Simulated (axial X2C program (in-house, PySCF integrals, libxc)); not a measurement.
# All-electron X2C curves of SnS⁻, part 2 of 2

Computed with an in-house X2C program for linear molecules on PySCF integrals; all-electron X2C, Sn dyall-acv3z, S dyall-av3z.

## 9. PBE0, 2c

State followed: Ω = 1/2 (excess of +ω over −ω: ω = 1/2). The scan is laid around 2.310 Å, a first estimate of the minimum, and this SCF restarts from the orbitals of the search.

The SCF at the reference distance of 2.310 Å:

```text
two-component X2C + atomic mean field  PBE0
basis functions 207  fitting functions 1045  grid points 5078
iter        total energy     max residual
   1      -6572.851602895     1.46e-05
   2      -6572.851602915     8.82e-06
   3      -6572.851602921     8.64e-06
   4      -6572.851602926     5.40e-06
   5      -6572.851602928     2.47e-06
   6      -6572.851602929     1.88e-07
converged
one-electron -9415.78042076  Coulomb 2855.36722503  exact exchange -47.28242630  xc functional -144.84114324  nuclear repulsion 183.26483495  atomic mean-field constant -3.57967260
```

Along the bond, energies from the lowest point:

```
R (Å)  E (eV)  μ (D)  HOMO (eV)  LUMO (eV)  iterations
2.010  1.0659  -1.22       1.08       2.37          14
2.102  0.4390  -2.04       0.95       2.33          14
2.171  0.1728  -2.63       0.84       2.27          14
2.241  0.0369  -3.19       0.73       2.21          14
2.310  0.0000  -3.74       0.62       2.13           6
2.391  0.0502  -4.35       0.48       2.03          15
2.472  0.1729  -4.93       0.35       1.93          15
2.576  0.4015  -5.63       0.18       1.78          15
2.703  0.7440  -6.42      -0.01       1.61          16
2.888  1.2811  -7.19      -0.25       1.38          19
```

Dipoles are positive if S is the positive end and refer to the centre of mass.

Outer spinors at the reference distance:

```tsv
ω	occupied	ε (eV)	atomic character	λ mixture
3/2	yes	-23.71	100% Sn d	85% δ, 15% π
-3/2	yes	-23.62	100% Sn d	81% δ, 19% π
1/2	yes	-23.62	99% Sn d	58% π, 42% σ
-1/2	yes	-23.60	99% Sn d	54% π, 46% σ
-5/2	yes	-22.70	100% Sn d	100% δ
1/2	yes	-22.63	99% Sn d	58% σ, 42% π
5/2	yes	-22.62	100% Sn d	100% δ
-1/2	yes	-22.62	99% Sn d	54% σ, 46% π
-3/2	yes	-22.59	100% Sn d	81% π, 19% δ
3/2	yes	-22.58	100% Sn d	85% π, 15% δ
-1/2	yes	-13.02	69% S s, 9% Sn p, 9% Sn s	100% σ
1/2	yes	-12.88	69% S s, 10% Sn p, 9% Sn s	100% σ
-1/2	yes	-6.71	55% Sn s, 28% S p, 8% S s	100% σ
1/2	yes	-6.16	53% Sn s, 31% S p, 8% S s	100% σ
1/2	yes	-2.18	68% S p, 24% Sn p, 3% Sn d	96% π, 4% σ
-1/2	yes	-2.15	48% S p, 34% Sn p, 12% Sn s	99% σ, 1% π
1/2	yes	-1.93	46% S p, 32% Sn p, 14% Sn s	95% σ, 5% π
-3/2	yes	-1.83	72% S p, 20% Sn p, 4% Sn d	100% π
-1/2	yes	-1.76	73% S p, 17% Sn p, 5% Sn d	100% π
3/2	yes	-1.69	75% S p, 15% Sn p, 5% Sn d	100% π
1/2	yes	0.62	60% Sn p, 16% S p, 11% Sn d	100% π
-3/2	no	2.13	68% Sn p, 12% S p, 11% Sn d	100% π
-1/2	no	2.55	71% Sn p, 10% S p, 10% Sn d	99% π, 1% σ
-1/2	no	2.64	70% Sn p, 28% Sn s	100% σ
3/2	no	2.66	76% Sn p, 9% Sn d, 8% S p	100% π
```

PBE0 fields in the half plane through the axis: z from -2.4 to 4.5 Å across, distance from the axis 0.15 to 2.25 Å upwards; Sn lies at z = 0 and S at z = 2.310 Å; the ELF is damped to zero where the density is low.

log10 density (e/bohr³). Ten even steps from '0' (-4.02 ) to '9' (1.82 ):
```
011112222222112211111000
011222222222222222221100
112223333333333333222110
112233344333333443332211
122334444444444444433211
122344556554445555443221
123345677755455565543321
223345679765555886544321
```

ELF. Ten even steps from '0' (0.00 ) to '9' (0.88 ):
```
012456665321111222210000
024678876532123444432000
135788876532245677653100
146888765433457888875310
257887432223578999986420
258874334322689899997521
368863488842696013998531
368863648462681991798631
```

Re = 2.306 Å, ωe = 412 cm⁻¹, ωexe = 1.16 cm⁻¹, Be = 0.1256 cm⁻¹, De = 3.83 eV, μ = -3.71 D.

## 10. HF, 2c

The SCF at the reference distance of 2.310 Å:

```text
two-component X2C + atomic mean field  HF
basis functions 207  fitting functions 1045  grid points 5078
iter        total energy     max residual
   1      -6569.857738599     2.08e-01
   2      -6569.885285805     5.28e-03
   3      -6569.886463448     1.78e-03
   4      -6569.886692398     1.12e-03
   5      -6569.886778538     5.06e-04
   6      -6569.886813688     3.11e-04
   7      -6569.886824222     1.89e-04
   8      -6569.886828237     1.26e-04
   9      -6569.886829980     1.06e-04
  10      -6569.886831457     7.56e-05
  11      -6569.886832247     2.83e-05
  12      -6569.886832404     1.28e-05
  13      -6569.886832442     6.10e-06
  14      -6569.886832450     3.09e-06
  15      -6569.886832451     1.57e-06
converged
one-electron -9414.43515564  Coulomb 2854.09536979  exact exchange -189.23220895  xc functional 0.00000000  nuclear repulsion 183.26483495  atomic mean-field constant -3.57967260
```

No constants are quoted: the dipole of the solution doesn't run smoothly along the scan, a sign that its character may change, so the fit is set aside.

## 11. PBE50, 2c

The SCF at the reference distance of 2.310 Å:

```text
two-component X2C + atomic mean field  PBE50
basis functions 207  fitting functions 1045  grid points 5078
iter        total energy     max residual
   1      -6572.951883874     7.24e-02
   2      -6572.955595278     1.69e-03
   3      -6572.955559257     2.19e-03
   4      -6572.955793394     6.17e-04
   5      -6572.955812900     1.69e-04
   6      -6572.955815381     7.38e-05
   7      -6572.955816211     3.63e-05
   8      -6572.955816311     1.67e-05
   9      -6572.955816355     1.23e-05
  10      -6572.955816370     6.35e-06
  11      -6572.955816377     1.28e-06
  12      -6572.955816377     6.98e-07
converged
one-electron -9416.11274063  Coulomb 2855.74410337  exact exchange -94.59546305  xc functional -97.67687842  nuclear repulsion 183.26483495  atomic mean-field constant -3.57967260
```

No constants are quoted: the dipole of the solution doesn't run smoothly along the scan, a sign that its character may change, so the fit is set aside.

## 12. Correlated methods, 2c

Correlated methods: 11 electrons correlated (frozen shells, counted by type: Sn 4 s, 3 p, 2 d; S 2 s, 1 p), 289 virtual spinors in MP2, 90 natural virtuals in coupled cluster.

Output of the correlated part at 2.310 Å:

```text
correlated 11  virtual 289  natural virtual 90  E(MP2) -0.261651898  MP2 remainder -0.010370983
iter   CCSD correlation   residual
   1     -0.262227181   1.42e-01
   2     -0.269566094   5.98e-02
   3     -0.272217919   2.66e-02
   4     -0.272255936   1.04e-02
   5     -0.272372354   4.76e-03
   6     -0.272384397   1.87e-03
   7     -0.272388757   6.52e-04
   8     -0.272394981   3.06e-04
   9     -0.272391669   1.72e-04
  10     -0.272392753   9.08e-05
  11     -0.272391882   3.56e-05
  12     -0.272392107   1.35e-05
  13     -0.272392138   5.57e-06
  14     -0.272392132   2.26e-06
(T) -0.016578372  T1 0.0327  D1 0.0636  max T2 0.056
```

MP2: No constants are quoted: the dipole of the HF reference doesn't run smoothly along the scan, a sign that its character may change, so the fit is set aside.

CCSD: No constants are quoted: the dipole of the HF reference doesn't run smoothly along the scan, a sign that its character may change, so the fit is set aside.

CCSD(T): No constants are quoted: the dipole of the HF reference doesn't run smoothly along the scan, a sign that its character may change, so the fit is set aside.

## 13. A higher determinant, 2c

State: Ω = 3/2 (excess of +ω over −ω: ω = 3/2).

Output at the reference distance:

```text
two-component X2C + atomic mean field  PBE0
basis functions 207  fitting functions 1045  grid points 5078
iter        total energy     max residual
   1      -6572.844870472     5.89e-05
   2      -6572.844870107     1.16e-04
   3      -6572.844870651     1.32e-05
   4      -6572.844870667     8.66e-06
   5      -6572.844870680     2.62e-06
   6      -6572.844870681     1.24e-06
converged
one-electron -9415.39573712  Coulomb 2854.98050582  exact exchange -47.28016448  xc functional -144.83463724  nuclear repulsion 183.26483495  atomic mean-field constant -3.57967260
```

| R (Å) | E above the lowest PBE0 point (eV) |
| --- | --- |
| 2.010 | 1.214 |
| 2.102 | 0.600 |
| 2.171 | 0.342 |
| 2.241 | 0.214 |
| 2.310 | 0.183 |
| 2.391 | 0.240 |
| 2.472 | 0.367 |
| 2.576 | 0.600 |
| 2.703 | 0.941 |

Re = 2.301 Å, ωe = 414 cm⁻¹, ωexe = 1.19 cm⁻¹, Be = 0.1262 cm⁻¹, μ = -3.30 D. Te = 0.18 eV. As a difference of two determinants it need not be a gap between pure terms.

## 14. The 2c curves together

Energy (eV) of the followed determinant, 2c, from each level's lowest point:

```
R (Å)   PBE0  HF (dipole not smooth)  MP2 (HF's dipole not smooth)  CCSD (HF's dipole not smooth)  CCSD(T) (HF's dipole not smooth)  PBE50 (dipole not smooth)
2.010  1.066                   1.109                         1.221                            n/a                               n/a                      0.966
2.102  0.439                   0.452                         0.530                          0.525                             0.562                      0.366
2.171  0.173                   0.174                         0.226                          0.223                             0.248                      0.122
2.241  0.037                   0.034                         0.060                          0.059                             0.072                      0.011
2.310  0.000                   0.000                         0.000                          0.000                             0.000                      0.000
2.391  0.050                   0.059                         0.029                          0.031                             0.015                      0.081
2.472  0.173                   0.196                         0.136                          0.140                             0.107                      0.236
2.576  0.401                   0.447                         0.354                          0.357                             0.304                      0.504
2.703  0.744                   0.546                         1.426                            n/a                               n/a                      0.895
2.888  1.281                   0.762                         1.804                            n/a                               n/a                      1.469
```

The whole job took 3.6 min on 1 thread of Arm Neoverse V2, shared host; peak memory 0.73 GiB.

## 15. What came out

This closing draws on all 2 parts.

Lowest determinant that the search found at its distance, spin-free: M_S = 1/2, Λ = 1 (beyond closed shells: π+α).

Lowest determinant that the search found at its distance, 2c: Ω = 1/2 (excess of +ω over −ω: ω = 1/2).

```tsv
Hamiltonian	level	Re (Å)	ωe (cm⁻¹)	De (eV)
spin-free	PBE0	2.303	414	3.78
2c	PBE0	2.306	412	3.83
```

No constants: spin-free HF (the dipole of the solution doesn't run smoothly along the scan, a sign that its character may change, so the fit is set aside); spin-free MP2 (the dipole of the HF reference doesn't run smoothly along the scan, a sign that its character may change, so the fit is set aside); spin-free CCSD (the dipole of the HF reference doesn't run smoothly along the scan, a sign that its character may change, so the fit is set aside); spin-free CCSD(T) (the dipole of the HF reference doesn't run smoothly along the scan, a sign that its character may change, so the fit is set aside); spin-free PBE50 (the dipole of the solution doesn't run smoothly along the scan, a sign that its character may change, so the fit is set aside); 2c HF (the dipole of the solution doesn't run smoothly along the scan, a sign that its character may change, so the fit is set aside); 2c MP2 (the dipole of the HF reference doesn't run smoothly along the scan, a sign that its character may change, so the fit is set aside); 2c CCSD (the dipole of the HF reference doesn't run smoothly along the scan, a sign that its character may change, so the fit is set aside); 2c CCSD(T) (the dipole of the HF reference doesn't run smoothly along the scan, a sign that its character may change, so the fit is set aside); 2c PBE50 (the dipole of the solution doesn't run smoothly along the scan, a sign that its character may change, so the fit is set aside).

Time per point (s) on 1 thread of Arm Neoverse V2, shared host (2c runs); the times are rough: PBE0 1.2.

**Reading.** At PBE0, going from spin-free to two-component changes Re by +3 mÅ, ωe by -0.5 %; the spin-free picture holds up (part of it comes from the scalar share of the two-electron terms). It costs about 1.6 times the time. De moves by +0.05 eV; both De rest on single-determinant atoms, which can miss part of an open shell's spin–orbit lowering. The highest occupied level is positive at the mean-field levels quoted, but negative in the Hartree–Fock runs, so self-interaction plays a part.

De refers to Sn + S-, each in the lowest determinant found, which need not be this curve's own limit. Each curve is one determinant whose occupation by symmetry is held fixed; it was picked as the lowest of a PBE0 search that is not exhaustive. Dissociation energies refer to the lowest single-determinant-based atoms at the same level and basis. Density functionals use the spin component along the axis (collinear).
